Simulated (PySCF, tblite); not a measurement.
**C₅H₁₄GaNS: geometry, infrared bands and NMR shifts**

What infrared bands and NMR shifts should C₅H₁₄GaNS (`[NH3+][GaH2-][CH2]SCC1CC1`) show?

The runs use tblite 0.8.0 and PySCF 2.14.0, with density-fitted response routines of our own; the level of theory stands in each step. All values are computed, except where a source is named. Atoms are numbered from 0 throughout.

### 1 Starting geometry

22 atoms, charge 0, multiplicity 1; geometry from: force field or distance geometry start.

Bonds of the start (Å): N0–Ga1 1.90, Ga1–C2 2.05, C2–S3 1.80, S3–C4 1.76, C4–C5 1.50, C5–C6 1.54, C6–C7 1.50, C7–C5 1.53, N0–H8 1.03, N0–H9 1.05, N0–H10 1.06, Ga1–H11 1.62, Ga1–H12 1.58, C2–H13 1.09, C2–H14 1.12, C4–H15 1.13, C4–H16 1.12, C5–H17 1.11, C6–H18 1.11, C6–H19 1.10, C7–H20 1.10, C7–H21 1.13.

### 2 Relaxing the molecule with GFN2-xTB

The job: settings as JSON, then the geometry in Å.

```
{"job": {"kind": "relax", "xc": "GFN2-xTB", "basis": "xTB"}, "charge": 0, "multiplicity": 1}
N     -3.739800     0.801500     0.152100
Ga    -2.437500    -0.572600     0.025700
C     -0.827100    -0.098700     1.195400
S      0.516100    -1.258800     0.912300
C      1.263900    -1.219300    -0.681700
C      2.128400    -0.043000    -1.021500
C      3.411400     0.232400    -0.216100
C      2.192800     1.078300     0.020300
H     -3.558300     1.415500     0.964900
H     -3.781300     1.377500    -0.721300
H     -4.710300     0.393500     0.249400
H     -3.126600    -1.949100     0.538500
H     -2.025600    -0.672200    -1.498000
H     -0.603400     0.935200     0.944200
H     -1.225900    -0.213800     2.237500
H      1.943300    -2.119700    -0.782500
H      0.540200    -1.363800    -1.525600
H      2.268900     0.235400    -2.087100
H      3.631000    -0.581000     0.513100
H      4.270400     0.722500    -0.705700
H      2.173600     2.132100    -0.301600
H      1.685400     0.787600     0.985200
```

Started as:

```sh
OMP_NUM_THREADS=1 python probes_run.py task.json out
```

The driver reads the jobs from task.json and runs them one after another.

Log:

```text
step      E/eV     max force
  0    -683.11519    3.034
  1    -683.67966    2.123
  2    -683.93400    1.246
  3    -684.01663    0.737
  4    -684.08396    0.621
  5    -684.13601    0.483
  6    -684.17569    0.445
  7    -684.19735    0.363
  8    -684.21629    0.391
  9    -684.23177    0.278
 10    -684.24472    0.328
 11    -684.25717    0.342
 12    -684.27252    0.288
 13    -684.28995    0.281
 14    -684.30571    0.271
 15    -684.31771    0.277
 16    -684.32666    0.224
 17    -684.33306    0.203
 18    -684.33820    0.182
 19    -684.34274    0.241
 20    -684.34680    0.202
 21    -684.35051    0.154
 22    -684.35409    0.184
 23    -684.35758    0.171
 24    -684.36067    0.142
 25    -684.36302    0.124
 26    -684.36479    0.119
 27    -684.36648    0.114
 28    -684.36843    0.130
 29    -684.37048    0.114
 30    -684.37226    0.087
 31    -684.37368    0.106
 32    -684.37499    0.149
 33    -684.37641    0.144
 34    -684.37784    0.085
 35    -684.37901    0.072
 36    -684.37993    0.075
 37    -684.38082    0.109
 38    -684.38179    0.104
 39    -684.38272    0.073
 40    -684.38339    0.054
 41    -684.38383    0.045
 42    -684.38425    0.043
 43    -684.38482    0.054
 44    -684.38559    0.065
 45    -684.38648    0.056
 46    -684.38732    0.061
 47    -684.38814    0.058
 48    -684.38905    0.065
 49    -684.39011    0.069
 50    -684.39113    0.061
 51    -684.39184    0.074
 52    -684.39230    0.061
 53    -684.39267    0.048
 54    -684.39306    0.047
 55    -684.39352    0.074
 56    -684.39412    0.107
 57    -684.39487    0.108
 58    -684.39571    0.067
 59    -684.39648    0.056
 60    -684.39713    0.049
 61    -684.39775    0.073
 62    -684.39840    0.065
 63    -684.39908    0.067
 64    -684.39983    0.057
 65    -684.40076    0.066
 66    -684.40199    0.092
 67    -684.40346    0.103
 68    -684.40466    0.103
 69    -684.40466    0.203
 70    -684.40656    0.082
 71    -684.40755    0.083
 72    -684.41219    0.132
 73    -684.41426    0.174
 74    -684.41693    0.103
 75    -684.41893    0.104
 76    -684.42138    0.155
 77    -684.42327    0.153
 78    -684.42588    0.098
 79    -684.42733    0.115
 80    -684.42873    0.098
 81    -684.43024    0.120
 82    -684.43212    0.109
 83    -684.43344    0.121
 84    -684.43450    0.098
 85    -684.43550    0.098
 86    -684.43805    0.134
 87    -684.44047    0.180
 88    -684.44366    0.171
 89    -684.44690    0.121
 90    -684.44863    0.240
 91    -684.45178    0.092
 92    -684.45367    0.097
 93    -684.45545    0.122
 94    -684.45641    0.073
 95    -684.45770    0.074
 96    -684.45904    0.081
 97    -684.45994    0.073
 98    -684.46109    0.088
 99    -684.46240    0.096
100    -684.46391    0.083
101    -684.46514    0.116
102    -684.46574    0.120
103    -684.46680    0.061
104    -684.46770    0.071
105    -684.46872    0.098
106    -684.46966    0.105
107    -684.47051    0.100
108    -684.47122    0.070
109    -684.47190    0.069
110    -684.47268    0.085
111    -684.47365    0.082
112    -684.47477    0.114
113    -684.47576    0.142
114    -684.47748    0.091
115    -684.47980    0.104
116    -684.48195    0.145
117    -684.48406    0.125
118    -684.48570    0.083
119    -684.48706    0.053
120    -684.48779    0.047
121    -684.48833    0.042
122    -684.48889    0.052
123    -684.48948    0.044
124    -684.48999    0.062
125    -684.49032    0.046
126    -684.49052    0.039
127    -684.49076    0.044
128    -684.49100    0.049
129    -684.49126    0.050
130    -684.49146    0.051
131    -684.49161    0.040
132    -684.49174    0.042
133    -684.49186    0.041
134    -684.49200    0.039
135    -684.49217    0.030
136    -684.49236    0.032
137    -684.49254    0.025
138    -684.49271    0.027
139    -684.49290    0.034
140    -684.49312    0.040
141    -684.49336    0.036
142    -684.49358    0.029
143    -684.49380    0.028
144    -684.49403    0.036
145    -684.49426    0.036
146    -684.49448    0.036
147    -684.49469    0.032
148    -684.49493    0.037
149    -684.49520    0.046
150    -684.49544    0.036
151    -684.49560    0.023
152    -684.49572    0.019
153    -684.49581    0.020
154    -684.49591    0.024
155    -684.49601    0.022
156    -684.49609    0.021
157    -684.49617    0.022
158    -684.49626    0.022
159    -684.49635    0.024
160    -684.49646    0.028
161    -684.49658    0.028
162    -684.49672    0.030
163    -684.49682    0.018
164    -684.49689    0.016
165    -684.49693    0.013
166    -684.49699    0.018
167    -684.49705    0.019
168    -684.49712    0.019
169    -684.49718    0.016
170    -684.49723    0.015
171    -684.49729    0.019
172    -684.49739    0.027
173    -684.49751    0.031
174    -684.49765    0.030
175    -684.49782    0.028
176    -684.49806    0.039
177    -684.49845    0.048
178    -684.49917    0.071
179    -684.50033    0.110
180    -684.50209    0.138
181    -684.50298    0.276
182    -684.50788    0.201
183    -684.51316    0.221
184    -684.52027    0.280
185    -684.52550    0.160
186    -684.53317    0.421
187    -684.54232    0.196
188    -684.54790    0.178
189    -684.55357    0.228
190    -684.55552    0.225
191    -684.56283    0.248
192    -684.56867    0.198
193    -684.57596    0.179
194    -684.58283    0.172
195    -684.58743    0.304
196    -684.58864    0.278
197    -684.59487    0.210
198    -684.59754    0.134
199    -684.60063    0.133
200    -684.60455    0.097
201    -684.60588    0.103
202    -684.60751    0.087
203    -684.60851    0.067
204    -684.60952    0.078
205    -684.61050    0.070
206    -684.61131    0.080
207    -684.61216    0.085
208    -684.61325    0.063
209    -684.61504    0.067
210    -684.61607    0.083
211    -684.61742    0.078
212    -684.61865    0.061
213    -684.61949    0.101
214    -684.62055    0.090
215    -684.62203    0.098
216    -684.62325    0.108
217    -684.62457    0.087
218    -684.62633    0.079
219    -684.62736    0.071
220    -684.62851    0.079
221    -684.62939    0.107
222    -684.63013    0.071
223    -684.63124    0.060
224    -684.63177    0.051
225    -684.63261    0.052
226    -684.63321    0.061
227    -684.63375    0.057
228    -684.63418    0.043
229    -684.63447    0.072
230    -684.63477    0.035
231    -684.63500    0.019
232    -684.63523    0.019
233    -684.63532    0.019
234    -684.63543    0.021
235    -684.63554    0.026
236    -684.63566    0.025
237    -684.63580    0.027
238    -684.63596    0.026
239    -684.63616    0.025
240    -684.63638    0.027
241    -684.63655    0.023
242    -684.63667    0.030
243    -684.63679    0.032
244    -684.63694    0.028
245    -684.63711    0.025
246    -684.63725    0.018
247    -684.63735    0.018
248    -684.63741    0.016
249    -684.63747    0.015
250    -684.63751    0.013
251    -684.63755    0.011
252    -684.63757    0.009
```

Along the way: (not every step is listed)

| step | energy from step 0 (eV) | largest force (eV/Å) |
| --- | --- | --- |
| 0 | 0.0000 | 3.0342 |
| 1 | -0.5645 | 2.1228 |
| 2 | -0.8188 | 1.2457 |
| 3 | -0.9014 | 0.7367 |
| 4 | -0.9688 | 0.6206 |
| 5 | -1.0208 | 0.4831 |
| 6 | -1.0605 | 0.4452 |
| 7 | -1.0822 | 0.3628 |
| 8 | -1.1011 | 0.3913 |
| 31 | -1.2585 | 0.1063 |
| 54 | -1.2779 | 0.0467 |
| 77 | -1.3081 | 0.1532 |
| 100 | -1.3487 | 0.0827 |
| 123 | -1.3743 | 0.0436 |
| 146 | -1.3793 | 0.0365 |
| 169 | -1.3820 | 0.0157 |
| 192 | -1.4535 | 0.1977 |
| 215 | -1.5068 | 0.0980 |
| 238 | -1.5208 | 0.0258 |
| 247 | -1.5222 | 0.0178 |
| 248 | -1.5222 | 0.0165 |
| 249 | -1.5223 | 0.0150 |
| 250 | -1.5223 | 0.0126 |
| 251 | -1.5224 | 0.0110 |
| 252 | -1.5224 | 0.0090 |

Close pairs (by a distance rule), those that changed most:

| bond | before (Å) | after (Å) | change (Å) |
| --- | --- | --- | --- |
| N0–Ga1 | 1.897 | 2.170 | +0.273 |
| Ga1–H11 | 1.623 | 1.551 | -0.072 |
| S3–C4 | 1.761 | 1.823 | +0.062 |
| C7–H21 | 1.128 | 1.080 | -0.048 |
| C4–H15 | 1.132 | 1.090 | -0.042 |
| C5–C6 | 1.540 | 1.500 | -0.039 |
| N0–H10 | 1.057 | 1.019 | -0.038 |
| C6–H18 | 1.114 | 1.080 | -0.034 |

The next job starts from the end point, and lists it.

### 3 Vibrational analysis with GFN2-xTB

The job: settings as JSON, then the geometry in Å.

```
{"job": {"kind": "ir", "xc": "GFN2-xTB", "basis": "xTB"}, "charge": 0, "multiplicity": 1}
N     -3.836509     0.377383    -0.267396
Ga    -1.825006    -0.433727    -0.335209
C     -1.004904     0.436754     1.293022
S      0.347829    -0.636060     1.903552
C      1.143301    -1.095180     0.328907
C      1.686669     0.091931    -0.409301
C      2.972228    -0.034490    -1.172692
C      2.926754     0.768554     0.090632
H     -4.299615     0.095762     0.596548
H     -3.874530     1.393988    -0.329782
H     -4.371882    -0.006468    -1.045118
H     -2.270073    -1.914038    -0.211891
H     -1.479409     0.040271    -1.772542
H     -0.590283     1.446323     1.177811
H     -1.700067     0.478822     2.141678
H      1.937302    -1.788969     0.606171
H      0.389578    -1.626061    -0.282017
H      0.912167     0.722424    -0.844438
H      3.479840    -0.987337    -1.154147
H      3.061205     0.485947    -2.114043
H      2.990025     1.844136     0.024391
H      3.394970     0.359421     0.973445
```

Log:

```text
mode    cm-1     km/mol
  1      41.9      3.55
  2      47.5     10.25
  3      67.7      3.44
  4      74.3      5.50
  5     101.9      8.34
  6     127.3      0.26
  7     140.3      1.15
  8     171.2      1.20
  9     251.1      1.35
 10     285.6     50.46
 11     309.2      1.97
 12     363.6      4.70
 13     394.5     41.30
 14     397.4     65.82
 15     409.5      8.89
 16     525.8     71.12
 17     552.8     91.14
 18     607.8    143.08
 19     629.9    295.95
 20     695.8     42.93
 21     719.5    417.52
 22     728.2     22.09
 23     795.3      0.16
 24     826.4      3.38
 25     869.2      4.41
 26     884.4      0.16
 27     983.6      4.32
 28    1007.0     18.66
 29    1037.8      5.24
 30    1068.8      1.81
 31    1071.6      1.10
 32    1088.0      0.52
 33    1099.0      0.52
 34    1116.5     10.85
 35    1151.0      0.09
 36    1192.7      1.44
 37    1220.9     11.20
 38    1226.4    281.72
 39    1250.2      0.58
 40    1376.4      0.01
 41    1413.1      1.48
 42    1432.6      2.20
 43    1440.1      0.16
 44    1483.7     37.02
 45    1486.6     36.73
 46    1490.2      0.64
 47    1670.7    179.80
 48    1729.8    590.61
 49    2770.1     88.01
 50    2866.9     41.17
 51    2890.0     27.22
 52    2967.7     38.17
 53    2992.4     18.89
 54    3087.1     16.78
 55    3089.4     24.57
 56    3090.9      5.06
 57    3108.6     53.35
 58    3341.4     43.96
 59    3356.4     12.79
 60    3362.2     11.45
```

The strongest bands and the atoms that carry them (share of the mass-weighted mode):

| cm⁻¹ | km/mol | atoms |
| --- | --- | --- |
| 553 | 91.1 | H12 47 %, H11 18 %, H8 13 % |
| 608 | 143.1 | H11 44 %, H12 14 %, H13 12 %, C2 12 % |
| 630 | 295.9 | H11 24 %, H12 23 %, H14 16 %, C2 15 % |
| 720 | 417.5 | H11 46 %, H12 46 % |
| 1226 | 281.7 | H8 29 %, H10 28 %, H9 28 %, N0 15 % |
| 1671 | 179.8 | H12 62 %, H11 37 % |
| 1730 | 590.6 | H11 62 %, H12 36 % |
| 2770 | 88.0 | H16 93 % |

### 4 Nuclear shieldings: PBE0/pcSseg-1

Same as in step 3 but for these lines:

```diff
@@ -1,2 +1,2 @@
-{"job": {"kind": "ir", "xc": "GFN2-xTB", "basis": "xTB"}, "charge": 0, "multiplicity": 1}
+{"job": {"kind": "nmr", "xc": "PBE0", "basis": "pcSseg-1"}, "charge": 0, "multiplicity": 1}
 N     -3.836509     0.377383    -0.267396
```

With the program's defaults for keys left out, this is: GIAO PBE0/pcSseg-1 NMR shielding, non-relativistic, gas phase.

Log:

```text
coarse grid: 79360 points
cycle   1  E = -2575.6765150469  dE =  1.749e-01  |g| = 9.835e-01  |ddm| = 4.193e+00
cycle   2  E = -2575.6465657419  dE =  2.995e-02  |g| = 1.098e+00  |ddm| = 1.141e+00
cycle   3  E = -2575.7747512910  dE = -1.282e-01  |g| = 9.550e-02  |ddm| = 6.520e-01
cycle   4  E = -2575.7760474425  dE = -1.296e-03  |g| = 3.221e-02  |ddm| = 1.141e-01
cycle   5  E = -2575.7763065028  dE = -2.591e-04  |g| = 8.925e-03  |ddm| = 4.361e-02
cycle   6  E = -2575.7763250330  dE = -1.853e-05  |g| = 2.426e-03  |ddm| = 1.087e-02
cycle   7  E = -2575.7763264110  dE = -1.378e-06  |g| = 4.900e-04  |ddm| = 3.205e-03
final grid: 167280 points
cycle   8  E = -2575.7763738549  dE = -1.673e-07  |g| = 5.803e-04  |ddm| = 3.273e-03
cycle   9  E = -2575.7763737798  dE =  7.516e-08  |g| = 7.917e-04  |ddm| = 1.330e-03
cycle  10  E = -2575.7763739414  dE = -1.616e-07  |g| = 6.955e-05  |ddm| = 7.749e-04
cycle  11  E = -2575.7763739426  dE = -1.223e-09  |g| = 1.086e-05  |ddm| = 8.216e-05
cycle  12  E = -2575.7763739426  dE = -1.774e-11  |g| = 4.913e-06  |ddm| = 1.727e-05
converged SCF energy = -2575.7763739426

GIAO shielding tensors (ppm)
atom      isotropic    diamagn.    paramagn.     s11        s22        s33       span
  0 N      239.685     316.978     -77.293    226.366    242.972    249.716     23.350
  1 Ga    1457.761    2639.813   -1182.052   1424.558   1433.434   1515.291     90.733
  2 C      171.502     254.872     -83.369    149.980    170.637    193.891     43.911
  3 S      502.473    1057.593    -555.120    381.255    436.657    689.506    308.251
  4 C      139.835     251.270    -111.436    123.281    142.573    153.651     30.370
  5 C      172.318     243.066     -70.748    139.825    166.358    210.772     70.947
  6 C      175.666     255.916     -80.250    148.497    174.299    204.201     55.704
  7 C      179.956     254.383     -74.428    148.598    178.135    213.133     64.535
  8 H       29.831      28.185       1.646     23.077     26.740     39.675     16.598
  9 H       29.924      29.213       0.711     23.169     26.581     40.022     16.853
 10 H       29.695      27.333       2.362     22.579     25.715     40.791     18.212
 11 H       27.069      30.869      -3.801     19.941     24.253     37.012     17.072
 12 H       26.860      31.202      -4.342     19.215     24.869     36.497     17.283
 13 H       29.127      33.410      -4.282     23.166     29.115     35.101     11.935
 14 H       30.434      32.594      -2.159     24.784     28.786     37.733     12.949
 15 H       30.515      33.335      -2.820     24.005     30.653     36.886     12.881
 16 H       28.180      32.453      -4.273     23.007     29.131     32.402      9.395
 17 H       30.084      32.467      -2.384     21.991     30.758     37.501     15.510
 18 H       31.508      31.760      -0.253     25.722     28.937     39.864     14.142
 19 H       31.003      31.038      -0.035     25.184     26.685     41.140     15.956
 20 H       31.219      31.391      -0.172     25.815     26.814     41.029     15.214
 21 H       31.447      32.111      -0.664     26.405     28.536     39.398     12.993
```

Run time: 1.8 min. Hardware: 1 thread of Arm Neoverse N1, shared host; peak memory 1.1 GiB.

The references, computed at this level on geometries of the same kind, shield at (ppm): ¹H TMS 31.72, ¹³C TMS 186.9, ¹⁵N NH3 267.7, ³³S CS2 504. Their shielding less the atom's gives the shift. The references are single molecules in the gas phase, so shifts against H2O, NH3, PH3, H3PO4 or CFCl3 are not on the usual liquid scales and can be off by tens of ppm. Atoms listed in one row are averaged.

| atoms | environment | σ (ppm) | δ (ppm) |
| --- | --- | --- | --- |
| C4 | sp3 CH2 bonded to S | 139.8 | 47.1 |
| C2 | sp3 CH2 bonded to Ga and S | 171.5 | 15.4 |
| C5 | three-membered-ring carbon | 172.3 | 14.6 |
| C6, C7 | three-membered-ring carbon | 177.8 | 9.1 |
| H11, H12 | hydrogen on a Ga bonded to C, N | 26.96 | 4.75 |
| H15, H16 | hydrogen on an sp3 CH2 bonded to S | 29.35 | 2.37 |
| H13, H14 | hydrogen on an sp3 CH2 bonded to Ga and S | 29.78 | 1.94 |
| H8, H9, H10 | hydrogen on a donor nitrogen of a Lewis adduct | 29.82 | 1.90 |
| H17 | hydrogen on a three-membered-ring carbon | 30.08 | 1.63 |
| H19, H20 | hydrogen on a three-membered-ring carbon | 31.11 | 0.61 |
| H18, H21 | hydrogen on a three-membered-ring carbon | 31.48 | 0.24 |
| N0 | donor nitrogen of a Lewis adduct | 239.7 | 28.0 |
| Ga1 | Ga bonded to C, N, 2 H | 1458 | – |
| S3 | sulfide sulfur | 502 | 1 |

Charges from the same density, by scheme (e):

| atoms | Mulliken | IAO | Hirshfeld | ESP fit |
| --- | --- | --- | --- | --- |
| N0 | -0.49 | -0.57 | -0.17 | -0.68 |
| Ga1 | 0.46 | 0.37 | 0.27 | 0.62 |
| C2 | -0.69 | -0.64 | -0.21 | -0.59 |
| S3 | -0.01 | 0.06 | -0.04 | -0.19 |
| C4 | -0.33 | -0.32 | -0.07 | -0.56 |
| C5 | -0.28 | -0.13 | -0.05 | 0.19 |
| C6, C7 | -0.18 | -0.29 | -0.09 | -0.33 |

Mayer bond orders: N0–Ga1 0.30, Ga1–C2 0.74, C2–S3 0.98, S3–C4 1.03, C4–C5 0.99, C5–C6 0.95, C6–C7 0.97, C7–C5 0.94.

Ring of atoms C5, C6, C7: NICS(0) -43.6, NICS(1) -8.5, NICS(1)zz -21.3 ppm (means of both faces).

In rings of three or four atoms NICS is ruled by the nearby σ bonds, so it says little on aromaticity.

### 5 Results

| quantity | value |
| --- | --- |
| strongest single infrared mode (GFN2-xTB) | 1730 cm⁻¹, 591 km/mol |
| zero-point energy (GFN2-xTB) | 108.6 kcal/mol |
| ¹³C shifts against TMS (PBE0/pcSseg-1, means over atoms taken as alike) | 47.1, 15.4, 14.6, 9.1 ppm |
| ¹H shifts against TMS (PBE0/pcSseg-1, means over atoms taken as alike) | 4.75, 2.37, 1.94, 1.90, 1.63, 0.61, 0.24 ppm |
| ¹⁵N shifts against NH3 (PBE0/pcSseg-1) | 28.0 ppm |
| ³³S shifts against CS2 (PBE0/pcSseg-1) | 1 ppm |
| shieldings of Ga (PBE0/pcSseg-1) | Ga1 1457.8 ppm |

**Reading.** Over 252 steps the energy fell by 1.522 eV; of the close pairs, N0–Ga1 changed most, 1.897 to 2.170 Å. No mode is imaginary among the 60: a minimum at this level. The strongest single mode, at 1730 cm⁻¹, moves mainly H11 and H12. Unscaled tight-binding wavenumbers are off by several per cent, some by more. Its intensities can rank the bands wrongly. At PBE0/pcSseg-1: The largest span, 308 ppm, is at S3, where the paramagnetic term is -555 ppm. Spin-orbit coupling is left out, which matters for shieldings and couplings at and beside the heavy atoms.
